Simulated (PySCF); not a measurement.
# One shape, several levels: WHO3F (SMILES [O]=[W](=[O])([OH])[F])

Wanted: a comparison of 6 runs (HF/def2-SVP, BP86/def2-SVP, PBE0/def2-SVP, B3LYP/def2-TZVP, MP2/def2-SVP, CCSD(T)/def2-SVP) of WHO3F. The job is set up through a Python script.

The calculation is run with PySCF 2.14.0.

1 further run of the same task is left out (set aside as unsound or not needed).

## (1) The system as given

The species is WHO3F (6 atoms), meant as a singlet with charge 0. SMILES: `[O]=[W](=[O])([OH])[F]`. The coordinates come from a PBE0-D4/def2-TZVP relaxation. This is one conformer, not always the lowest.

Bond lengths: O1–W2 1.699 Å, W2–O3 1.698 Å, W2–O4 1.872 Å, W2–F5 1.857 Å, O4–H6 0.960 Å. Angles: O1–W2–O3 107.8°, O1–W2–O4 108.5°, O1–W2–F5 109.7°, O3–W2–O4 109.6°, O3–W2–F5 109.6°, O4–W2–F5 111.7°, W2–O4–H6 126.3°.

## (2) Energy and gradient at HF/def2-SVP (core potential) (run 1)

Input file run.py:

```python
from pyscf import gto

system = gto.M(
    atom=[
    ('O', (-0.201500, -1.880200, -0.503200)),
    ('W', (0.293300, -0.284700, -0.192600)),
    ('O', (1.311900, -0.312800, 1.166200)),
    ('O', (-1.224700, 0.744000, 0.182000)),
    ('F', (1.225600, 0.376800, -1.656400)),
    ('H', (-1.362500, 1.292800, 0.957800)),
],
    basis='def2-svp',
    ecp={'W': 'def2-svp'},
    max_memory=1860,
    charge=0,
    verbose=4,
)

myscf = system.RHF()
myscf.conv_tol = 1e-10
myscf.kernel()
if not myscf.converged:
    myscf = myscf.newton().run(myscf.mo_coeff, myscf.mo_occ)

e_final = myscf.e_tot
print('Final energy', e_final)
grad = myscf.nuc_grad_method().kernel()
myscf.analyze()
```

Launch:

```sh
OMP_NUM_THREADS=1 python run.py
```

What it wrote:

```text
PySCF version 2.14.0

[... 71 lines left out ...]
Final energy -390.8610723752445
[... 23 lines left out ...]
MO #3   energy= -20.6028957841655  occ= 2
[... 8 lines left out ...]
MO #12  energy= -1.24257860245773  occ= 2
[... 8 lines left out ...]
MO #21  energy= -0.551280434808571 occ= 2
[... 8 lines left out ...]
MO #30  energy= 0.127625290326407  occ= 0
[... 8 lines left out ...]
MO #39  energy= 0.412454362306737  occ= 0
[... 8 lines left out ...]
MO #48  energy= 1.19006035435419   occ= 0
[... 8 lines left out ...]
MO #57  energy= 1.42649742962991   occ= 0
[... 8 lines left out ...]
MO #66  energy= 1.7140480872919    occ= 0
[... 8 lines left out ...]
MO #75  energy= 2.98854910626095   occ= 0
[... 8 lines left out ...]
MO #84  energy= 3.43137915896986   occ= 0
[... 8 lines left out ...]
MO #93  energy= 575.946685520753   occ= 0
[... 63 lines left out ...]
pop of  3 O 2s            1.65250
pop of  3 O 3s            0.00801
pop of  3 O 2px           1.66716
pop of  3 O 2py           1.67054
pop of  3 O 2pz           1.66109
pop of  3 O 3px           0.00831
pop of  3 O 3py           0.01338
pop of  3 O 3pz           0.01254
pop of  3 O 3dxy          0.00118
pop of  3 O 3dyz          0.00233
pop of  3 O 3dz^2         0.00168
pop of  3 O 3dxz          0.00106
pop of  3 O 3dx2-y2       0.00131
pop of  4 F 1s            1.99990
pop of  4 F 2s            1.89422
pop of  4 F 3s            0.00532
pop of  4 F 2px           1.86804
pop of  4 F 2py           1.90308
pop of  4 F 2pz           1.75740
pop of  4 F 3px           0.00688
pop of  4 F 3py           0.00677
pop of  4 F 3pz           0.00482
pop of  4 F 3dxy          0.00052
pop of  4 F 3dyz          0.00098
pop of  4 F 3dz^2         0.00118
pop of  4 F 3dxz          0.00110
pop of  4 F 3dx2-y2       0.00051
pop of  5 H 1s            0.61674
pop of  5 H 2s            0.02296
pop of  5 H 2px           0.00183
pop of  5 H 2py           0.00151
pop of  5 H 2pz           0.00205
 ** Mulliken atomic charges  **
charge of    0O =     -0.61608
charge of    1W =      2.03649
charge of    2O =     -0.62366
charge of    3O =     -0.70096
charge of    4F =     -0.45071
charge of    5H =      0.35491
Dipole moment(X, Y, Z, Debye): -1.57709,  3.23880,  0.71884
```

It took 12 s on 1 thread of Intel Xeon at 2.70GHz, shared host; peak memory 0.19 GiB.

## (3) Energy and gradient at BP86/def2-SVP (core potential) (run 2)

Input file job.py:

```python
from pyscf import gto, dft

system = gto.M(
    atom='''
O       -0.201500      -1.880200      -0.503200
W        0.293300      -0.284700      -0.192600
O        1.311900      -0.312800       1.166200
O       -1.224700       0.744000       0.182000
F        1.225600       0.376800      -1.656400
H       -1.362500       1.292800       0.957800
''',
    max_memory=1860,
    ecp={'W': 'def2-svp'},
    verbose=4,
    basis='def2-svp',
    charge=0,
)

ks = dft.RKS(system)
ks.xc = 'bp86'
ks.grids.level = 5
ks.conv_tol = 1e-10
ks.kernel()
if not ks.converged:
    ks = ks.newton().run(ks.mo_coeff, ks.mo_occ)

e_tot = ks.e_tot
print(f'total energy: {e_tot:.8f} hartree')
grad = ks.nuc_grad_method().kernel()
ks.analyze()
```

Launch:

```sh
OMP_NUM_THREADS=1 python job.py
```

What it wrote:

```text
PySCF version 2.14.0

[... 86 lines left out ...]
total energy: -393.29641357 hartree
[... 24 lines left out ...]
MO #3   energy= -18.8100072144195  occ= 2
[... 8 lines left out ...]
MO #12  energy= -0.832524271957814 occ= 2
[... 8 lines left out ...]
MO #21  energy= -0.337589813452983 occ= 2
[... 8 lines left out ...]
MO #30  energy= -0.00742847251910387 occ= 0
[... 8 lines left out ...]
MO #39  energy= 0.270463051814559  occ= 0
[... 8 lines left out ...]
MO #48  energy= 0.902939882369119  occ= 0
[... 8 lines left out ...]
MO #57  energy= 1.11004964530195   occ= 0
[... 8 lines left out ...]
MO #66  energy= 1.40559329153454   occ= 0
[... 8 lines left out ...]
MO #75  energy= 2.54019737356277   occ= 0
[... 8 lines left out ...]
MO #84  energy= 2.95310104826262   occ= 0
[... 8 lines left out ...]
MO #93  energy= 576.153119296212   occ= 0
[... 63 lines left out ...]
pop of  3 O 2s            1.65788
pop of  3 O 3s            0.00839
pop of  3 O 2px           1.63796
pop of  3 O 2py           1.63262
pop of  3 O 2pz           1.62517
pop of  3 O 3px           0.00892
pop of  3 O 3py           0.01582
pop of  3 O 3pz           0.01591
pop of  3 O 3dxy          0.00104
pop of  3 O 3dyz          0.00226
pop of  3 O 3dz^2         0.00155
pop of  3 O 3dxz          0.00114
pop of  3 O 3dx2-y2       0.00115
pop of  4 F 1s            1.99988
pop of  4 F 2s            1.89670
pop of  4 F 3s            0.00477
pop of  4 F 2px           1.83290
pop of  4 F 2py           1.86566
pop of  4 F 2pz           1.72195
pop of  4 F 3px           0.00887
pop of  4 F 3py           0.00854
pop of  4 F 3pz           0.00567
pop of  4 F 3dxy          0.00049
pop of  4 F 3dyz          0.00086
pop of  4 F 3dz^2         0.00105
pop of  4 F 3dxz          0.00092
pop of  4 F 3dx2-y2       0.00047
pop of  5 H 1s            0.62987
pop of  5 H 2s            0.02348
pop of  5 H 2px           0.00195
pop of  5 H 2py           0.00120
pop of  5 H 2pz           0.00165
 ** Mulliken atomic charges  **
charge of    0O =     -0.49747
charge of    1W =      1.61751
charge of    2O =     -0.50352
charge of    3O =     -0.60963
charge of    4F =     -0.34873
charge of    5H =      0.34185
Dipole moment(X, Y, Z, Debye): -1.43403,  2.81487,  0.75627
```

Run time: 36 s. Hardware: 1 thread of Intel Xeon at 2.70GHz, shared host; peak memory 0.91 GiB.

Runs 3 to 5 aren't shown in full; the table further down has their settings and results.

## (4) A single-point energy at CCSD(T)/def2-SVP (core potential) (run 6)

Input file start.xyz:

```xyz
6

O     -0.201500    -1.880200    -0.503200
W      0.293300    -0.284700    -0.192600
O      1.311900    -0.312800     1.166200
O     -1.224700     0.744000     0.182000
F      1.225600     0.376800    -1.656400
H     -1.362500     1.292800     0.957800
```

Input file job.py:

```python
from pyscf import gto, cc

mol = gto.M(
    atom='start.xyz',
    basis='def2-svp',
    charge=0,
    max_memory=1860,
    verbose=4,
    ecp={'W': 'def2-svp'},
)

hf = mol.RHF()
hf.conv_tol = 1e-10
hf.kernel()
if not hf.converged:
    hf = hf.newton().run(hf.mo_coeff, hf.mo_occ)

mycc = cc.CCSD(hf, frozen=4)
mycc.kernel()
e_t = mycc.ccsd_t()
etot = mycc.e_tot + e_t
print('E = %.10f Eh' % etot)
hf.analyze()
```

Launch:

```sh
OMP_NUM_THREADS=1 python job.py
```

What it wrote:

```text
PySCF version 2.14.0

[... 101 lines left out ...]
CCSD converged
[... 14 lines left out ...]
MO #3   energy= -20.6028957841655  occ= 2
[... 8 lines left out ...]
MO #12  energy= -1.24257860245773  occ= 2
[... 8 lines left out ...]
MO #21  energy= -0.551280434808571 occ= 2
[... 8 lines left out ...]
MO #30  energy= 0.127625290326407  occ= 0
[... 8 lines left out ...]
MO #39  energy= 0.412454362306737  occ= 0
[... 8 lines left out ...]
MO #48  energy= 1.19006035435419   occ= 0
[... 8 lines left out ...]
MO #57  energy= 1.42649742962991   occ= 0
[... 8 lines left out ...]
MO #66  energy= 1.7140480872919    occ= 0
[... 8 lines left out ...]
MO #75  energy= 2.98854910626095   occ= 0
[... 8 lines left out ...]
MO #84  energy= 3.43137915896986   occ= 0
[... 8 lines left out ...]
MO #93  energy= 575.946685520753   occ= 0
[... 63 lines left out ...]
pop of  3 O 2s            1.65250
pop of  3 O 3s            0.00801
pop of  3 O 2px           1.66716
pop of  3 O 2py           1.67054
pop of  3 O 2pz           1.66109
pop of  3 O 3px           0.00831
pop of  3 O 3py           0.01338
pop of  3 O 3pz           0.01254
pop of  3 O 3dxy          0.00118
pop of  3 O 3dyz          0.00233
pop of  3 O 3dz^2         0.00168
pop of  3 O 3dxz          0.00106
pop of  3 O 3dx2-y2       0.00131
pop of  4 F 1s            1.99990
pop of  4 F 2s            1.89422
pop of  4 F 3s            0.00532
pop of  4 F 2px           1.86804
pop of  4 F 2py           1.90308
pop of  4 F 2pz           1.75740
pop of  4 F 3px           0.00688
pop of  4 F 3py           0.00677
pop of  4 F 3pz           0.00482
pop of  4 F 3dxy          0.00052
pop of  4 F 3dyz          0.00098
pop of  4 F 3dz^2         0.00118
pop of  4 F 3dxz          0.00110
pop of  4 F 3dx2-y2       0.00051
pop of  5 H 1s            0.61674
pop of  5 H 2s            0.02296
pop of  5 H 2px           0.00183
pop of  5 H 2py           0.00151
pop of  5 H 2pz           0.00205
 ** Mulliken atomic charges  **
charge of    0O =     -0.61608
charge of    1W =      2.03649
charge of    2O =     -0.62366
charge of    3O =     -0.70096
charge of    4F =     -0.45071
charge of    5H =      0.35491
Dipole moment(X, Y, Z, Debye): -1.57709,  3.23880,  0.71884
```

Wall time 83 s (1 thread of Intel Xeon at 2.70GHz, shared host); peak memory 0.71 GiB.

## (5) Overview of the runs

```tsv
run	level	integration grid	frozen core orbitals	energy (Eh)	dipole moment (D) of the reference	HOMO energy (eV)	LUMO energy (eV)	wall time
1	HF/def2-SVP (core potential)	–	–	-390.861072	3.67	-13.52	1.44	12 s
2	BP86/def2-SVP (core potential)	5	–	-393.296414	3.25	-7.69	-2.76	36 s
3	PBE0/def2-SVP (core potential)	5	–	-392.805102	3.34	-9.30	-1.96	34 s
4	B3LYP/def2-TZVP (core potential)	5	–	-393.598406	3.28	-9.10	-2.29	1.8 min
5	MP2/def2-SVP (core potential)	–	4	-392.007219	3.67	-13.52	1.44	24 s
6	CCSD(T)/def2-SVP (core potential)	–	4	-391.993155	3.67	-13.52	1.44	83 s
```

## (6) What came out

| quantity | value |
| --- | --- |
| run 6: total energy | -391.99315 Eh |
| run 6: dipole moment (Hartree–Fock density) | 3.67 D |
| run 6: HOMO energy (Hartree–Fock orbitals) | -13.52 eV |
| run 6: LUMO energy (Hartree–Fock orbitals) | 1.44 eV |
| run 6: HOMO–LUMO gap (Hartree–Fock orbitals) | 14.96 eV |
| run 6: correlation energy (4 core orbitals frozen) | -1132.1 mEh |
| run 6: (T) correction | -48.80 mEh |
| run 6: T1 diagnostic | 0.022 |

In words: Below the HF energy at the same shape and in the same basis (def2-SVP): MP2 -1146.1 mEh; CCSD(T) -1132.1 mEh. Over runs 1, 2, 3, 4 the dipole moment (its size) runs from 3.25 D (BP86/def2-SVP) to 3.67 D (HF/def2-SVP). Over runs 1, 2, 3, 4 the HOMO–LUMO gap runs from 4.92 eV (BP86/def2-SVP) to 14.96 eV (HF/def2-SVP). Exact exchange widens orbital gaps. Totals of different functionals can't be ranked against each other. All runs together took 5 min, the longest 1.8 min.
